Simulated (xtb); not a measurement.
# C4H4ClGe (SMILES [Cl][GeH]1[C]=CC=[CH]1) at GFN2-xTB

Aim: a structure relaxation of C4H4ClGe. 

Program for the calculation: xtb 6.7.1.

## 1. Starting point

The species is C4H4ClGe (10 atoms), meant as a doublet with charge 0. SMILES: `[Cl][GeH]1[C]=CC=[CH]1`. All atoms were displaced at random from a relaxed shape. The run starts from this shape.

Bond lengths: Cl1–Ge2 2.196 Å, Ge2–C3 1.759 Å, C3–C4 1.401 Å, C4–C5 1.300 Å, Ge2–C6 1.973 Å, C5–C6 1.467 Å, Ge2–H7 1.527 Å, C4–H8 1.085 Å, C5–H9 1.095 Å, C6–H10 1.037 Å. Some angles: Cl1–Ge2–C3 115.9°, Cl1–Ge2–C6 112.0°, C3–Ge2–C6 92.1°, Ge2–C3–C4 107.8°, C3–C4–C5 122.1°, C4–C5–C6 115.9°, Ge2–C6–C5 101.9°, Cl1–Ge2–H7 97.9°, C3–Ge2–H7 126.7°, C6–Ge2–H7 112.8°.

## 2. A structure relaxation at GFN2-xTB

The input, input.inp:

```
$opt
   engine=rf
$end
```

The input, start.xyz:

```xyz
10

Cl    -1.537440     0.447170    -2.699340
Ge     0.148980    -0.057530    -1.386060
C     -0.040000    -1.514790    -0.420010
C     -0.070140    -1.133250     0.927590
C      0.105360     0.100170     1.299910
C      0.202090     1.087900     0.219680
H      1.277660     0.246740    -2.368780
H     -0.135480    -1.887950     1.704660
H      0.066140     0.529920     2.306810
H      0.180300     2.116190     0.355080
```

Run with:

```bash
$ xtb start.xyz --input input.inp --opt tight -u 1 > start.out
```

The log of the run:

```text
* xtb version 6.7.1
[...]
          :  # basis functions                  40          :
[...]
          :  # electrons                        31          :
[...]
          :  Hamiltonian                  GFN2-xTB          :
[...]
          :  net charge                          0          :
          :  unpaired electrons                  1          :
[...]
   *** convergence criteria satisfied after 15 iterations ***
[...]
   *** GEOMETRY OPTIMIZATION CONVERGED AFTER 10 ITERATIONS ***
[...]
   *** convergence criteria satisfied after 3 iterations ***
[...]
         ::                     SUMMARY                     ::
         :::::::::::::::::::::::::::::::::::::::::::::::::::::
         :: total energy             -16.954850582145 Eh    ::
         :: gradient norm              0.000230889458 Eh/a0 ::
         :: HOMO-LUMO gap              1.915587908550 eV    ::
         ::.................................................::
         :: SCC energy               -17.150153484502 Eh    ::
         :: -> isotropic ES           -0.003100353085 Eh    ::
         :: -> anisotropic ES          0.001285504901 Eh    ::
         :: -> anisotropic XC          0.008864681088 Eh    ::
         :: -> dispersion             -0.008210006434 Eh    ::
         :: repulsion energy           0.195302902357 Eh    ::
         :: add. restraining           0.000000000000 Eh    ::
         :: total charge               0.000000000000 e     ::
         :::::::::::::::::::::::::::::::::::::::::::::::::::::
[...]
        16        1.0000           -0.3467173              -9.4347 (HOMO)
        17                         -0.2763208              -7.5191 (LUMO)
[...]
     #   Z          covCN         q      C6AA      α(0)
     1  17 Cl       0.817    -0.131   103.156    15.537
     2  32 Ge       3.738     0.223   167.155    23.209
     3   6 C        1.888    -0.112    34.235     9.450
     4   6 C        3.010    -0.023    28.573     8.768
     5   6 C        3.012    -0.015    28.379     8.738
     6   6 C        2.805    -0.091    30.263     9.013
     7   1 H        0.933     0.016     2.801     2.617
     8   1 H        0.926     0.053     2.278     2.360
     9   1 H        0.925     0.039     2.457     2.451
    10   1 H        0.926     0.042     2.426     2.436
[...]
molecular dipole:
                 x           y           z       tot (Debye)
 q only:        0.468       0.115       0.307
   full:        0.455       0.358       0.645       2.204
molecular quadrupole (traceless):
[...]
          | TOTAL ENERGY              -16.954850582145 Eh   |
          | GRADIENT NORM               0.000230889458 Eh/α |
          | HOMO-LUMO GAP               1.915587908550 eV   |
           -------------------------------------------------
[...]
```

Standard error:

```text
normal termination of xtb
```

It also wrote xtbopt.xyz:

```text
10
 energy: -16.954850582145 gnorm: 0.000230889458 xtb: 6.7.1
Cl          -1.55848023798972        0.48070340422926       -2.67574126609777
Ge           0.11557578017142        0.06602635190233       -1.47324620772044
C           -0.03366755361412       -1.54726143447829       -0.35682194447520
C           -0.02877332136217       -1.22194169385253        0.92133734409157
C            0.05338116596451        0.21377998600041        1.24899018770175
C            0.14432476578454        1.08041093820121        0.23623813826023
H            1.34358064885277        0.14113475750954       -2.36786781475287
H           -0.08488785982156       -1.92970293687439        1.73557623010984
H            0.03891035565986        0.50574892457409        2.29085054869327
H            0.20750625635448        2.14567170278837        0.38022478418963
```

Run time: 0.21 s. Hardware: 1 thread of Intel Xeon at 2.70GHz, shared host.

The path in brief:

```
step  energy from the first frame kept (eV)
   0                                 0.0000
   1                                -1.1801
   2                                -1.4772
   3                                -1.5139
   4                                -1.5210
   5                                -1.5217
   6                                -1.5219
   7                                -1.5220
   8                                -1.5220
   9                                -1.5221
```

After the run. Bond lengths: Cl1–Ge2 2.102 Å, Ge2–C3 1.968 Å, C3–C4 1.319 Å, C4–C5 1.475 Å, Ge2–C6 1.988 Å, C5–C6 1.336 Å, Ge2–H7 1.521 Å, C4–H8 1.080 Å, C5–H9 1.082 Å, C6–H10 1.077 Å. Some angles: Cl1–Ge2–C3 115.2°, Cl1–Ge2–C6 113.7°, C3–Ge2–C6 86.1°, Ge2–C3–C4 110.3°, C3–C4–C5 117.1°, C4–C5–C6 117.8°, Ge2–C6–C5 108.7°, Cl1–Ge2–H7 107.3°, C3–Ge2–H7 115.8°, C6–Ge2–H7 118.0°.

## 3. Outcome

At GFN2-xTB:

```
                      quantity          value
       total energy at the end   -16.95485 Eh
                 dipole moment         2.20 D
   HOMO energy (partly filled)       -9.43 eV
                   LUMO energy       -7.52 eV
             dispersion energy  -21.56 kJ/mol
mean polarisability (D4 model)     84.6 bohr³
```

At the final geometry: Bond lengths: Cl1–Ge2 2.102 Å, Ge2–C3 1.968 Å, C3–C4 1.319 Å, C4–C5 1.475 Å, Ge2–C6 1.988 Å, C5–C6 1.336 Å, Ge2–H7 1.521 Å, C4–H8 1.080 Å, C5–H9 1.082 Å, C6–H10 1.077 Å. Some angles: Cl1–Ge2–C3 115.2°, Cl1–Ge2–C6 113.7°, C3–Ge2–C6 86.1°, Ge2–C3–C4 110.3°, C3–C4–C5 117.1°, C4–C5–C6 117.8°, Ge2–C6–C5 108.7°, Cl1–Ge2–H7 107.3°, C3–Ge2–H7 115.8°, C6–Ge2–H7 118.0°. The optimisation took 10 steps and changed the energy by -1.522 eV.
